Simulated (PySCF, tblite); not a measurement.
**C₅H₁₀BClO₂: geometry, infrared bands and NMR shifts**

Aim: predict the infrared bands and NMR shifts of C₅H₁₀BClO₂ (`C=C(C)CCOB(O)Cl`).

Programs: tblite 0.8.0 and PySCF 2.14.0, with density-fitted response routines of our own. Each step states its level of theory. These are calculated values for one molecule in the gas phase, unless marked as measured. Atoms count from 0, in the outputs and in this text.

## (1) The molecule as given

19 atoms, charge 0, multiplicity 1; geometry from: force field or distance geometry start.

Bonds of the start (Å): C0–C1 1.32, C1–C2 1.50, C1–C3 1.50, C3–C4 1.51, C4–O5 1.39, O5–B6 1.48, B6–O7 1.48, B6–Cl8 1.87, C0–H9 1.09, C0–H10 1.07, C2–H11 1.13, C2–H12 1.11, C2–H13 1.11, C3–H14 1.12, C3–H15 1.10, C4–H16 1.12, C4–H17 1.10, O7–H18 0.99.

## (2) Geometry optimisation with GFN2-xTB

What the job is given:

```
{"job": {"kind": "relax", "xc": "GFN2-xTB", "basis": "xTB"}, "charge": 0, "multiplicity": 1}
C     -2.635400     0.593300     0.402200
C     -1.679100     0.081100    -0.354000
C     -1.954100    -1.266000    -0.950400
C     -0.369500     0.772200    -0.585800
C      0.813100    -0.027600    -0.090500
O      1.958100     0.712700    -0.370900
B      3.178900     0.004100     0.071900
O      4.323000     0.880000     0.416100
Cl     3.687900    -1.576200    -0.785700
H     -3.569100     0.046900     0.536900
H     -2.542800     1.548300     0.883700
H     -3.053900    -1.513300    -0.937500
H     -1.415700    -2.043000    -0.374000
H     -1.606400    -1.220500    -2.004600
H     -0.444000     1.737500    -0.027600
H     -0.296000     0.987200    -1.664700
H      0.713400    -0.075600     1.023500
H      0.804400    -1.022900    -0.564800
H      4.077300     1.391000     1.230400
```

Started as:

```sh
> OMP_NUM_THREADS=1 python probes_run.py task.json out
```

One launch serves the whole session: the jobs run in the order shown.

Standard output:

```text
step      E/eV     max force
  0    -809.67914    4.441
  1    -810.45581    2.876
  2    -810.84946    2.259
  3    -810.96302    0.940
  4    -811.03418    0.584
  5    -811.07139    0.698
  6    -811.09899    0.759
  7    -811.13123    0.559
  8    -811.15045    0.538
  9    -811.17105    0.588
 10    -811.20057    0.540
 11    -811.23335    0.523
 12    -811.26248    0.433
 13    -811.28005    0.313
 14    -811.29367    0.350
 15    -811.30842    0.349
 16    -811.32065    0.393
 17    -811.32914    0.348
 18    -811.33740    0.280
 19    -811.34870    0.255
 20    -811.35651    0.269
 21    -811.36406    0.222
 22    -811.36843    0.143
 23    -811.37207    0.163
 24    -811.37531    0.159
 25    -811.37811    0.114
 26    -811.37995    0.088
 27    -811.38103    0.069
 28    -811.38171    0.071
 29    -811.38236    0.071
 30    -811.38329    0.073
 31    -811.38470    0.100
 32    -811.38664    0.127
 33    -811.38882    0.138
 34    -811.39105    0.146
 35    -811.39347    0.134
 36    -811.39611    0.110
 37    -811.39864    0.109
 38    -811.40075    0.098
 39    -811.40255    0.096
 40    -811.40430    0.101
 41    -811.40595    0.106
 42    -811.40730    0.087
 43    -811.40818    0.067
 44    -811.40888    0.066
 45    -811.40956    0.065
 46    -811.41028    0.073
 47    -811.41092    0.064
 48    -811.41149    0.055
 49    -811.41196    0.050
 50    -811.41233    0.040
 51    -811.41260    0.035
 52    -811.41285    0.032
 53    -811.41313    0.039
 54    -811.41337    0.034
 55    -811.41352    0.024
 56    -811.41361    0.025
 57    -811.41372    0.030
 58    -811.41386    0.039
 59    -811.41400    0.032
 60    -811.41412    0.032
 61    -811.41426    0.035
 62    -811.41448    0.038
 63    -811.41484    0.058
 64    -811.41532    0.056
 65    -811.41585    0.057
 66    -811.41639    0.054
 67    -811.41704    0.065
 68    -811.41788    0.093
 69    -811.41883    0.093
 70    -811.41978    0.077
 71    -811.42076    0.076
 72    -811.42197    0.085
 73    -811.42333    0.086
 74    -811.42460    0.087
 75    -811.42538    0.142
 76    -811.42663    0.100
 77    -811.42788    0.100
 78    -811.43029    0.110
 79    -811.43112    0.080
 80    -811.43214    0.071
 81    -811.43419    0.113
 82    -811.43544    0.123
 83    -811.43719    0.098
 84    -811.43863    0.130
 85    -811.43960    0.131
 86    -811.44114    0.090
 87    -811.44272    0.106
 88    -811.44497    0.089
 89    -811.44607    0.124
 90    -811.44727    0.085
 91    -811.44791    0.134
 92    -811.44849    0.060
 93    -811.44886    0.039
 94    -811.44922    0.051
 95    -811.44948    0.053
 96    -811.44978    0.040
 97    -811.45002    0.028
 98    -811.45019    0.030
 99    -811.45028    0.030
100    -811.45035    0.027
101    -811.45042    0.022
102    -811.45051    0.025
103    -811.45060    0.021
104    -811.45067    0.017
105    -811.45070    0.015
106    -811.45074    0.016
107    -811.45080    0.021
108    -811.45088    0.025
109    -811.45097    0.029
110    -811.45106    0.027
111    -811.45117    0.033
112    -811.45131    0.035
113    -811.45148    0.031
114    -811.45164    0.030
115    -811.45175    0.025
116    -811.45185    0.022
117    -811.45195    0.028
118    -811.45209    0.030
119    -811.45226    0.030
120    -811.45244    0.027
121    -811.45261    0.027
122    -811.45274    0.032
123    -811.45285    0.029
124    -811.45297    0.022
125    -811.45311    0.027
126    -811.45324    0.025
127    -811.45335    0.023
128    -811.45342    0.028
129    -811.45349    0.019
130    -811.45355    0.015
131    -811.45359    0.012
132    -811.45364    0.012
133    -811.45368    0.010
```

Along the way: (not every step is listed)

```tsv
step	energy from step 0 (eV)	largest force (eV/Å)
0	0.0000	4.4410
1	-0.7767	2.8759
2	-1.1703	2.2587
3	-1.2839	0.9401
4	-1.3550	0.5837
5	-1.3922	0.6976
6	-1.4198	0.7592
7	-1.4521	0.5591
8	-1.4713	0.5379
20	-1.6774	0.2691
32	-1.7075	0.1267
44	-1.7297	0.0660
56	-1.7345	0.0249
68	-1.7387	0.0927
80	-1.7530	0.0714
92	-1.7694	0.0603
104	-1.7715	0.0171
116	-1.7727	0.0217
128	-1.7743	0.0277
129	-1.7744	0.0193
130	-1.7744	0.0146
131	-1.7745	0.0121
132	-1.7745	0.0124
133	-1.7745	0.0100
```

Distances of close pairs at the start and the end, largest changes first:

```tsv
bond	before (Å)	after (Å)	change (Å)
O5–B6	1.479	1.341	-0.139
B6–O7	1.481	1.343	-0.138
B6–Cl8	1.869	1.748	-0.120
C2–H11	1.127	1.086	-0.041
O7–H18	0.992	0.958	-0.035
C4–O5	1.392	1.420	+0.028
C3–H14	1.118	1.091	-0.026
C4–H16	1.119	1.093	-0.026
```

The next job starts from the end point, and lists it.

## (3) Infrared spectrum with GFN2-xTB

What the job is given:

```
{"job": {"kind": "ir", "xc": "GFN2-xTB", "basis": "xTB"}, "charge": 0, "multiplicity": 1}
C     -2.614598     0.576579     0.288643
C     -1.611053     0.038675    -0.385246
C     -1.760674    -1.203355    -1.207204
C     -0.231288     0.640828    -0.372078
C      0.664530    -0.068562     0.649097
O      1.973662     0.482070     0.654166
B      2.948478     0.163993    -0.209647
O      4.148917     0.763413    -0.143519
Cl     2.749500    -1.047919    -1.453884
H     -3.598851     0.140127     0.285963
H     -2.496722     1.478088     0.865602
H     -2.755088    -1.627125    -1.099273
H     -1.023875    -1.948506    -0.913269
H     -1.590712    -0.974530    -2.258642
H     -0.277193     1.700484    -0.115701
H      0.230050     0.538960    -1.356595
H      0.272724     0.069593     1.660246
H      0.719588    -1.137962     0.422434
H      4.242800     1.424399     0.543193
```

Standard output:

```text
mode    cm-1     km/mol
  1      16.6      1.65
  2      37.2      2.60
  3      64.8      0.24
  4      86.9      0.22
  5     119.2      0.43
  6     185.7      7.19
  7     194.7      0.47
  8     300.2      5.05
  9     337.3      3.02
 10     380.4      1.37
 11     434.8      2.12
 12     463.3      3.42
 13     480.1      3.21
 14     513.0      2.96
 15     568.3    194.65
 16     581.8     56.74
 17     708.9      1.23
 18     804.1      4.18
 19     871.8    154.09
 20     894.3     49.08
 21     898.0     36.92
 22     962.8      1.45
 23    1002.8      5.56
 24    1030.8     37.68
 25    1048.1     36.49
 26    1059.8     26.72
 27    1077.7      6.80
 28    1138.7    153.43
 29    1191.2     74.41
 30    1258.6      2.22
 31    1262.8     28.93
 32    1291.8     37.64
 33    1309.2    559.30
 34    1346.5     94.57
 35    1400.7      5.59
 36    1421.1      6.65
 37    1456.3     12.39
 38    1470.7      1.78
 39    1476.6      7.08
 40    1486.3     12.18
 41    1731.9     25.56
 42    2931.3     21.49
 43    2955.4     16.35
 44    2984.6     37.53
 45    2993.4     27.57
 46    3009.3     25.07
 47    3028.2     27.41
 48    3053.6     30.02
 49    3105.0     20.18
 50    3128.6     47.49
 51    3614.2     23.69
```

Which atoms move in the most intense modes:

```tsv
cm⁻¹	km/mol	atoms
568	194.7	H18 56 %, B6 20 %, O7 14 %
582	56.7	B6 18 %, O5 15 %, H18 15 %, O7 14 %
872	154.1	H18 29 %, O7 13 %, C4 12 %
894	49.1	C3 19 %, C2 16 %, H10 12 %, C0 12 %
1139	153.4	B6 28 %, O5 24 %, C4 15 %, O7 11 %
1191	74.4	H15 19 %, H14 15 %, H16 15 %, H17 14 %
1309	559.3	B6 50 %, O5 12 %, H17 11 %, O7 11 %
1346	94.6	H17 24 %, H16 21 %, B6 13 %
```

## (4) Nuclear shieldings: PBE0/pcSseg-1

Settings changed since step 3:

```diff
@@ -1,2 +1,2 @@
-{"job": {"kind": "ir", "xc": "GFN2-xTB", "basis": "xTB"}, "charge": 0, "multiplicity": 1}
+{"job": {"kind": "nmr", "xc": "PBE0", "basis": "pcSseg-1"}, "charge": 0, "multiplicity": 1}
 C     -2.614598     0.576579     0.288643
```

Level: GIAO PBE0/pcSseg-1 NMR shielding, non-relativistic, gas phase.

Standard output:

```text
coarse grid: 16512 points
cycle   1  E = -831.3233401506  dE =  1.214e+00  |g| = 8.515e-01  |ddm| = 3.806e+00
cycle   2  E = -831.2260682193  dE =  9.727e-02  |g| = 1.143e+00  |ddm| = 1.259e+00
cycle   3  E = -831.4594794691  dE = -2.334e-01  |g| = 1.023e-01  |ddm| = 7.564e-01
cycle   4  E = -831.4615557530  dE = -2.076e-03  |g| = 3.481e-02  |ddm| = 1.136e-01
cycle   5  E = -831.4618075805  dE = -2.518e-04  |g| = 1.265e-02  |ddm| = 3.870e-02
cycle   6  E = -831.4618410967  dE = -3.352e-05  |g| = 4.300e-03  |ddm| = 1.239e-02
cycle   7  E = -831.4618452164  dE = -4.120e-06  |g| = 8.674e-04  |ddm| = 3.716e-03
final grid: 155136 points
cycle   8  E = -831.5345283219  dE = -5.748e-05  |g| = 1.211e-02  |ddm| = 3.390e-02
cycle   9  E = -831.5345075951  dE =  2.073e-05  |g| = 1.618e-02  |ddm| = 1.971e-02
cycle  10  E = -831.5345576139  dE = -5.002e-05  |g| = 1.722e-03  |ddm| = 1.147e-02
cycle  11  E = -831.5345582084  dE = -5.945e-07  |g| = 3.661e-04  |ddm| = 1.479e-03
cycle  12  E = -831.5345582311  dE = -2.279e-08  |g| = 1.589e-04  |ddm| = 3.254e-04
cycle  13  E = -831.5345582363  dE = -5.178e-09  |g| = 3.188e-05  |ddm| = 1.372e-04
cycle  14  E = -831.5345582365  dE = -2.208e-10  |g| = 9.113e-06  |ddm| = 3.599e-05
converged SCF energy = -831.5345582365

GIAO shielding tensors (ppm)
atom      isotropic    diamagn.    paramagn.     s11        s22        s33       span
  0 C       66.906     252.057    -185.151    -38.335     95.457    143.597    181.933
  1 C       36.722     261.878    -225.155    -86.617     35.423    161.361    247.978
  2 C      161.316     246.230     -84.914    143.141    154.782    186.023     42.882
  3 C      143.188     251.003    -107.815    120.521    137.707    171.337     50.816
  4 C      115.870     248.459    -132.589     83.124    102.877    161.609     78.485
  5 O      202.028     396.233    -194.205     78.178    231.998    295.908    217.730
  6 B       77.461     195.727    -118.266     68.148     80.055     84.181     16.034
  7 O      218.805     380.791    -161.986    127.437    260.994    267.984    140.547
  8 Cl     908.772    1149.691    -240.919    757.631    967.288   1001.398    243.767
  9 H       26.491      30.385      -3.893     23.544     25.108     30.822      7.278
 10 H       26.597      32.276      -5.679     23.180     25.028     31.584      8.403
 11 H       29.899      29.354       0.546     25.802     28.353     35.542      9.740
 12 H       29.691      30.760      -1.069     25.073     30.447     33.554      8.482
 13 H       29.791      28.851       0.940     26.214     28.243     34.917      8.703
 14 H       29.231      33.932      -4.700     25.211     29.389     33.094      7.882
 15 H       29.332      34.116      -4.784     26.291     29.476     32.228      5.938
 16 H       27.863      32.291      -4.428     23.021     28.656     31.913      8.893
 17 H       27.346      33.433      -6.088     24.149     27.371     30.518      6.369
 18 H       27.520      30.840      -3.320     20.792     23.196     38.573     17.781
```

Wall time 72 s (1 thread of Arm Neoverse N1, shared host); peak memory 0.94 GiB.

Shifts follow as δ = σ(reference) − σ, with reference shieldings (ppm) from runs at the same level and on the same kind of geometry: ¹H TMS 31.72, ¹³C TMS 186.9, ¹⁷O H2O 336.1, ¹¹B BF3·OEt2 100.1, ³⁵Cl HCl 950. The references are single molecules in the gas phase, so shifts against H2O, NH3, PH3, H3PO4 or CFCl3 are not on the usual liquid scales and can be off by tens of ppm. Atoms listed in one row are averaged.

```tsv
atoms	environment	σ (ppm)	δ (ppm)	δ scaled to CDCl3
C1	fully substituted alkene carbon	36.7	150.2	144.7
C0	terminal =CH2 carbon	66.9	120.0	115.2
C4	sp3 CH2 bonded to O	115.9	71.1	67.4
C3	allylic sp3 CH2	143.2	43.7	40.8
C2	allylic methyl carbon	161.3	25.6	23.1
H9	hydrogen on a terminal =CH2 carbon	26.49	5.23	5.03
H10	hydrogen on a terminal =CH2 carbon	26.60	5.12	4.93
H18	hydrogen on an oxygen bonded to B	27.52	4.20	–
H16, H17	hydrogen on an sp3 CH2 bonded to O	27.60	4.11	3.98
H14, H15	hydrogen on an allylic sp3 CH2	29.28	2.44	2.40
H11, H12, H13	hydrogen on an allylic methyl carbon	29.79	1.92	1.92
O5	oxygen bonded to C, B	202.0	134.1	–
O7	oxygen bonded to B, H	218.8	117.3	–
B6	boron bonded to Cl, 2 O	77.5	22.6	–
Cl8	chlorine bonded to B	909	41	–
```

The scaled column applies a straight-line fit of computed shieldings to shifts measured in CDCl3, with any fitted terms for Cl, Br or S neighbours (root-mean-square error 0.16 ppm for H, 1.9 ppm for C).

Charges from the same density, by scheme (e):

```tsv
atoms	Mulliken	IAO	Hirshfeld	ESP fit
C0	-0.05	-0.34	-0.12	-0.65
C1	-0.48	0.03	0.02	0.29
C2	-0.14	-0.42	-0.12	-0.58
C3	-0.17	-0.27	-0.08	-0.26
C4	0.10	-0.04	0.01	0.29
O5	-0.50	-0.41	-0.18	-0.51
B6	0.56	0.44	0.24	0.64
O7	-0.38	-0.54	-0.26	-0.68
Cl8	-0.27	-0.13	-0.09	-0.20
```

Mayer bond orders: C0–C1 1.98, C1–C2 1.04, C1–C3 1.02, C3–C4 1.01, C4–O5 0.83, O5–B6 1.20, B6–O7 1.27, B6–Cl8 1.00.

## (5) Outcome

| quantity | value |
| --- | --- |
| strongest single infrared mode (GFN2-xTB) | 1309 cm⁻¹, 559 km/mol |
| zero-point energy (GFN2-xTB) | 93.2 kcal/mol |
| ¹³C shifts against TMS (PBE0/pcSseg-1) | 150.2, 120.0, 71.1, 43.7, 25.6 ppm |
| ¹H shifts against TMS (PBE0/pcSseg-1, means over atoms taken as alike) | 5.23, 5.12, 4.20, 4.11, 2.44, 1.92 ppm |
| ¹⁷O shifts against H2O (PBE0/pcSseg-1) | 134.1, 117.3 ppm |
| ¹¹B shifts against BF3·OEt2 (PBE0/pcSseg-1) | 22.6 ppm |
| ³⁵Cl shifts against HCl (PBE0/pcSseg-1) | 41 ppm |

In words: The optimisation took 133 steps and gained 1.775 eV; among the close pairs (by a distance rule), O5–B6 changed most, from 1.479 to 1.341 Å. No mode is imaginary among the 51: a minimum at this level. The strongest single mode, at 1309 cm⁻¹, has its largest shares on B6, O5, H17 and O7 (the list is cut at 4 atoms). GFN2-xTB is a fitted tight-binding method: band positions and strengths are rough. Its intensities can rank the bands wrongly. The most deshielded carbon is C1 (fully substituted alkene carbon), at 150.2 ppm: the olefinic region.
